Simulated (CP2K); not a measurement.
# C2H4BrN (SMILES C=C(N)Br): a chain of runs, part 3 of 3

CP2K 2026.2. Earlier steps stand in the parts before.

## (4) The triplet: a structure relaxation at PM3 (run 3)

Input file molecule.xyz:

```xyz
8

C      7.018318     8.105910     6.064908
C      6.586050     6.853499     6.029649
N      7.150415     5.678046     6.565152
Br     5.054354     6.494688     4.978581
H      6.525722     8.890067     5.498471
H      7.877114     8.430404     6.645703
H      6.439600     5.056332     6.878906
H      7.809501     5.878559     7.283876
```

Input file job.inp:

```
&GLOBAL
  PROJECT_NAME job
  RUN_TYPE GEO_OPT
  PRINT_LEVEL LOW
&END GLOBAL
&FORCE_EVAL
  METHOD Quickstep
  &DFT
    MULTIPLICITY 3
    LSD T
    ! Quickstep
    &QS
      METHOD PM3
      EPS_DEFAULT 1.0E-10
      &SE
        &COULOMB
          CUTOFF [angstrom] 50
          RC_RANGE [angstrom] 0
        &END COULOMB
        &EXCHANGE
          CUTOFF [angstrom] 50
          RC_RANGE [angstrom] 0
        &END EXCHANGE
      &END SE
    &END QS
    ! no periodic images
    &POISSON
      PERIODIC NONE
      POISSON_SOLVER ANALYTIC
    &END POISSON
    ! SCF settings
    &SCF
      SCF_GUESS ATOMIC
      EPS_SCF 1.0E-06
      MAX_SCF 30
      &OT
        MINIMIZER DIIS
        PRECONDITIONER FULL_ALL
      &END OT
      &OUTER_SCF
        EPS_SCF 1.0E-06
        MAX_SCF 10
      &END OUTER_SCF
    &END SCF
    &PRINT
      &MOMENTS
        PERIODIC F
        REFERENCE COM
        MAX_MOMENT 1
      &END MOMENTS
      &MULLIKEN OFF
      &END MULLIKEN
      &HIRSHFELD OFF
      &END HIRSHFELD
    &END PRINT
  &END DFT
  &SUBSYS
    &CELL
      ABC 12.8 13.8 12.3
      PERIODIC NONE
    &END CELL
    &TOPOLOGY
      COORD_FILE_NAME molecule.xyz
      COORD_FILE_FORMAT XYZ
      &CENTER_COORDINATES
      &END CENTER_COORDINATES
    &END TOPOLOGY
  &END SUBSYS
&END FORCE_EVAL
&MOTION
  &GEO_OPT
    OPTIMIZER BFGS
    MAX_ITER 100
    MAX_FORCE 4.5E-04
    RMS_FORCE 3.0E-04
  &END GEO_OPT
  &PRINT
    &TRAJECTORY
      &EACH
        GEO_OPT 1
      &END EACH
    &END TRAJECTORY
    &FORCES ON
      &EACH
        GEO_OPT 1
      &END EACH
    &END FORCES
    &RESTART OFF
    &END RESTART
    &RESTART_HISTORY OFF
    &END RESTART_HISTORY
  &END PRINT
&END MOTION
```

The run is started by

```console
OMP_NUM_THREADS=1 cp2k.psmp -i job.inp -o job.out
```

Standard output:

```text
CP2K| version string:                                       CP2K version 2026.2
 CP2K| Input file name                                                   job.inp

 GLOBAL| Basis set file name                                           BASIS_SET
 GLOBAL| Potential file name                                           POTENTIAL
 GLOBAL| Coordinate file name                                       molecule.xyz
 GLOBAL| Method name                                                        CP2K
 GLOBAL| Project name                                                        job
 GLOBAL| Run type                                                        GEO_OPT
 GLOBAL| FFT library                                                       FFTW3
 GLOBAL| Diagonalization library                                       ScaLAPACK
 GLOBAL| Global print level                                                  LOW
 GLOBAL| Total number of message passing processes                             1
 GLOBAL| Number of threads for this process                                    1
 GLOBAL| CPU model name                                                  UNKNOWN

 GENERATE|  Preliminary Number of Bonds generated:                             0
 GENERATE|  Achieved consistency in connectivity generation.

                                   2008 - 2015

 SEMIEMPIRICAL|                             Coulomb Integral cutoff/taper values
 SEMIEMPIRICAL| Cutoff [a.u.]                                             94.486
 SEMIEMPIRICAL| Taper  [a.u.]                                             94.486
 SEMIEMPIRICAL| Range  [a.u.]                                              0.000

 SEMIEMPIRICAL|                            Exchange Integral cutoff/taper values
 SEMIEMPIRICAL| Cutoff [a.u.]                                             94.486
 SEMIEMPIRICAL| Taper  [a.u.]                                             94.486
 SEMIEMPIRICAL| Range  [a.u.]                                              0.000

 TOTAL NUMBERS AND MAXIMUM NUMBERS

  Total number of            - Atomic kinds:                                   4
                             - Atoms:                                          8
                             - Shell sets:                                    12
                             - Shells:                                        12
                             - Primitive Cartesian functions:                 72
                             - Cartesian basis functions:                     20
                             - Spherical basis functions:                     20

  Maximum angular momentum of the orbital basis functions:                     1

 SCF PARAMETERS         Density guess:                                    ATOMIC
                        --------------------------------------------------------
                        max_scf:                                              30
                        max_scf_history:                                       0
                        max_diis:                                              4
                        --------------------------------------------------------
                        eps_scf:                                        1.00E-06
                        eps_scf_history:                                0.00E+00
                        eps_diis:                                       0.00E+00
                        eps_eigval:                                     1.00E-05
                        --------------------------------------------------------
                        level_shift [a.u.]:                             0.000000
                        --------------------------------------------------------
                        Outer loop SCF in use
                        No variables optimised in outer loop
                        eps_scf                                         1.00E-06
                        max_scf                                               10
                        No outer loop optimization
                        step_size                                       5.00E-01

 BFGS| Use rational function optimization for step estimation:                NO
 BFGS| Use model Hessian for initial guess:                                  YES
 BFGS| Restart Hessian:                                                       NO
 BFGS| Trust radius:                                                       0.472

 *******************************************************************************
 ***                     STARTING GEOMETRY OPTIMIZATION                      ***
 ***                                   BFGS                                  ***
 *******************************************************************************

 Extrapolation method: initial_guess

 Spin 1

 Number of electrons:                                                         13
 Number of occupied orbitals:                                                 13
 Number of molecular orbitals:                                                13

 Spin 2

 Number of electrons:                                                         11
 Number of occupied orbitals:                                                 11
 Number of molecular orbitals:                                                11

 Number of orbital functions:                                                 20
 Number of independent orbital functions:                                     20

 SCF WAVEFUNCTION OPTIMIZATION

[... 11 lines left out ...]
  Step     Update method      Time    Convergence         Total energy    Change
[... 14 lines left out ...]
  Total energy [eV]:                                         -811.22808803484907
[... 2 lines left out ...]
  Heat of formation [kcal/mol]:                                82.94441110877010
[... 1 line left out ...]
  outer SCF iter =    1 RMS gradient =   0.32E-02 energy =        -29.8120849829
[... 12 lines left out ...]
  Step     Update method      Time    Convergence         Total energy    Change
[... 14 lines left out ...]
  Total energy [eV]:                                         -811.76792982721429
[... 2 lines left out ...]
  Heat of formation [kcal/mol]:                                70.49536264793690
[... 1 line left out ...]
  outer SCF iter =    2 RMS gradient =   0.38E-03 energy =        -29.8319238046
[... 12 lines left out ...]
  Step     Update method      Time    Convergence         Total energy    Change
[... 14 lines left out ...]
  Total energy [eV]:                                         -811.77723535634482
[... 2 lines left out ...]
  Heat of formation [kcal/mol]:                                70.28077203131924
[... 1 line left out ...]
  outer SCF iter =    3 RMS gradient =   0.41E-03 energy =        -29.8322657765
[... 12 lines left out ...]
  Step     Update method      Time    Convergence         Total energy    Change
[... 14 lines left out ...]
  Total energy [eV]:                                         -811.78778017080799
[... 2 lines left out ...]
  Heat of formation [kcal/mol]:                                70.03760281374751
[... 1 line left out ...]
  outer SCF iter =    4 RMS gradient =   0.44E-03 energy =        -29.8326532914
[... 12 lines left out ...]
  Step     Update method      Time    Convergence         Total energy    Change
[... 14 lines left out ...]
  Total energy [eV]:                                         -811.80045860228540
[... 2 lines left out ...]
  Heat of formation [kcal/mol]:                                69.74523121506479
[... 1 line left out ...]
  outer SCF iter =    5 RMS gradient =   0.49E-03 energy =        -29.8331192152
[... 12 lines left out ...]
  Step     Update method      Time    Convergence         Total energy    Change
[... 14 lines left out ...]
  Total energy [eV]:                                         -811.83676257072091
[... 2 lines left out ...]
  Heat of formation [kcal/mol]:                                68.90804174813961
[... 1 line left out ...]
  outer SCF iter =    6 RMS gradient =   0.11E-02 energy =        -29.8344533615
[... 12 lines left out ...]
  Step     Update method      Time    Convergence         Total energy    Change
[... 14 lines left out ...]
  Total energy [eV]:                                         -829.68054566881096
[... 2 lines left out ...]
  Heat of formation [kcal/mol]:                              -342.57940448947039
[... 1 line left out ...]
  outer SCF iter =    7 RMS gradient =   0.80E-03 energy =        -30.4902003530
[... 12 lines left out ...]
  Step     Update method      Time    Convergence         Total energy    Change
[... 14 lines left out ...]
  Total energy [eV]:                                         -860.16849001951880
[... 2 lines left out ...]
  Heat of formation [kcal/mol]:                             -1045.64815918924933
[... 1 line left out ...]
  outer SCF iter =    8 RMS gradient =   0.34E-02 energy =        -31.6106117408

  ----------------------------------- OT ---------------------------------------
  Minimizer      : DIIS                : direct inversion
                                         in the iterative subspace
                                         using   7 DIIS vectors
                                         safer DIIS on
  Preconditioner : FULL_ALL            : diagonalization, state selective
  Precond_solver : DEFAULT
  stepsize       :    0.15000000                  energy_gap     :    0.08000000
  eps_taylor     :   0.10000E-15                  max_taylor     :             4
  ----------------------------------- OT ---------------------------------------

  Step     Update method      Time    Convergence         Total energy    Change
  ------------------------------------------------------------------------------
     1 OT DIIS     0.15E+00    0.1     0.00441908       -31.6249925884 -1.44E-02
     2 OT DIIS     0.15E+00    0.0     0.00397909       -31.5979298081  2.71E-02
     3 OT DIIS     0.15E+00    0.0     0.00305336       -31.4654534700  1.32E-01
[... 26 lines of this table left out ...]
    30 OT DIIS     0.15E+00    0.0     0.00106692       -32.2215694622 -9.93E-03

  Leaving inner SCF loop after reaching    30 steps.

  Core-core repulsion energy [eV]:                           1410.85364628976822
  Core Hamiltonian energy [eV]:                             -1351.66588395797544
  Two-electron integral energy [eV]:                        -1871.96251485942821
  Electronic energy [eV]:                                   -2287.64714138768977

  Total energy [eV]:                                         -876.79349509792132

  Atomic reference energy [eV]:                               814.82489783927031
  Heat of formation [kcal/mol]:                             -1429.02991438058075

  outer SCF iter =    9 RMS gradient =   0.11E-02 energy =        -32.2215694622

  ----------------------------------- OT ---------------------------------------
  Minimizer      : DIIS                : direct inversion
                                         in the iterative subspace
                                         using   7 DIIS vectors
                                         safer DIIS on
  Preconditioner : FULL_ALL            : diagonalization, state selective
  Precond_solver : DEFAULT
  stepsize       :    0.15000000                  energy_gap     :    0.08000000
  eps_taylor     :   0.10000E-15                  max_taylor     :             4
  ----------------------------------- OT ---------------------------------------

  Step     Update method      Time    Convergence         Total energy    Change
  ------------------------------------------------------------------------------
     1 OT DIIS     0.15E+00    0.0     0.01496147       -32.2312767087 -9.71E-03
     2 OT DIIS     0.15E+00    0.0     0.01393240       -32.2257171678  5.56E-03
     3 OT DIIS     0.15E+00    0.0     0.01225437       -32.1907170753  3.50E-02
[... 26 lines of this table left out ...]
    30 OT DIIS     0.15E+00    0.0     0.00124760       -30.8111255328 -3.03E-03

  Leaving inner SCF loop after reaching    30 steps.

  Core-core repulsion energy [eV]:                           1410.85364628976822
  Core Hamiltonian energy [eV]:                             -1319.76235602892962
  Two-electron integral energy [eV]:                        -1859.00930837239048
  Electronic energy [eV]:                                   -2249.26701021512463

  Total energy [eV]:                                         -838.41336392535663

  Atomic reference energy [eV]:                               814.82489783927031
  Heat of formation [kcal/mol]:                              -543.96299355740825

  outer SCF iter =   10 RMS gradient =   0.12E-02 energy =        -30.8111255328

  ----------------------------------- OT ---------------------------------------
  Minimizer      : DIIS                : direct inversion
                                         in the iterative subspace
                                         using   7 DIIS vectors
                                         safer DIIS on
  Preconditioner : FULL_ALL            : diagonalization, state selective
  Precond_solver : DEFAULT
  stepsize       :    0.15000000                  energy_gap     :    0.08000000
  eps_taylor     :   0.10000E-15                  max_taylor     :             4
  ----------------------------------- OT ---------------------------------------

  Step     Update method      Time    Convergence         Total energy    Change
  ------------------------------------------------------------------------------
     1 OT DIIS     0.15E+00    0.1     0.03970957       -30.8677089028 -5.66E-02
     2 OT DIIS     0.15E+00    0.0     0.03868353       -30.9249655710 -5.73E-02
     3 OT DIIS     0.15E+00    0.0     0.03606796       -31.0140679384 -8.91E-02
[... 26 lines of this table left out ...]
    30 OT SD       0.15E+00    0.0     0.00302712       -31.0190040960 -1.02E-02

  Leaving inner SCF loop after reaching    30 steps.

  Core-core repulsion energy [eV]:                           1410.85364628976822
  Core Hamiltonian energy [eV]:                             -1332.74511459778182
  Two-electron integral energy [eV]:                        -1844.35711799219143
  Electronic energy [eV]:                                   -2254.92367359387754

  Total energy [eV]:                                         -844.07002730410932

  Atomic reference energy [eV]:                               814.82489783927031
  Heat of formation [kcal/mol]:                              -674.40876030727850

  outer SCF iter =   11 RMS gradient =   0.30E-02 energy =        -31.0190040960
  outer SCF loop FAILED to converge after   11 iterations or  330 steps

 *******************************************************************************
 *   ___                                                                       *
 *  /   \                                                                      *
 * [ABORT]                                                                     *
 *  \___/     SCF run NOT converged. To continue the calculation regardless,   *
 *    |             please set the keyword IGNORE_CONVERGENCE_FAILURE.         *
 *  O/|                                                                        *
 * /| |                                                                        *
 * / \                                                            qs_scf.F:702 *
 *******************************************************************************

 ===== Routine Calling Stack =====

            7 scf_env_do_scf
            6 qs_energies
            5 qs_forces
            4 cp_eval_at
            3 geoopt_bfgs
            2 cp_geo_opt
            1 CP2K

Program received signal SIGABRT: Process abort signal.

Backtrace for this error:
#0  0x5479836af957 in ???
#1  0x5479a3f64cac in __pthread_kill_implementation
#2  0x5479a3f0bfb7 in raise
#3  0x5479a3ef5d37 in abort
#4  0x547983d82d83 in ???
#5  0x547983d84297 in ???
#6  0x547984c599ab in ???
#7  0x547984c63c7b in ???
#8  0x547984ad555b in ???
#9  0x547983964d13 in ???
#10  0x54798375a0cf in ???
#11  0x54798522f98b in ???
#12  0x547985ef14c3 in ???
#13  0x54798522ed83 in ???
#14  0x547984036f57 in ???
#15  0x547984039d0b in ???
#16  0x547983750db3 in ???
#17  0x54798374ef13 in ???
#18  0x5479a3ef6573 in __libc_start_call_main
#19  0x5479a3ef6657 in __libc_start_main_impl
#20  0x54798374f06f in ???
#21  0xffffffffffffffff in ???
```

It took 8.1 s on 1 thread of Arm Neoverse N1, shared host; peak memory 0.14 GiB.

The run stopped without converging.

## (5) Outcome

The summary covers parts 1 to 3.

| quantity | value |
| --- | --- |
| run 1, PM3: total energy at the end | -29.91326 Eh |
| run 1, PM3: dipole moment | 1.66 D |
| run 1, PM3: heat of formation | 19.5 kcal/mol |
| triplet, run 2 | no result (not converged) |
| triplet, run 3 | no result (not converged) |

The optimisation (run 1, PM3) took 15 steps. 2 of the 3 runs did not end normally.
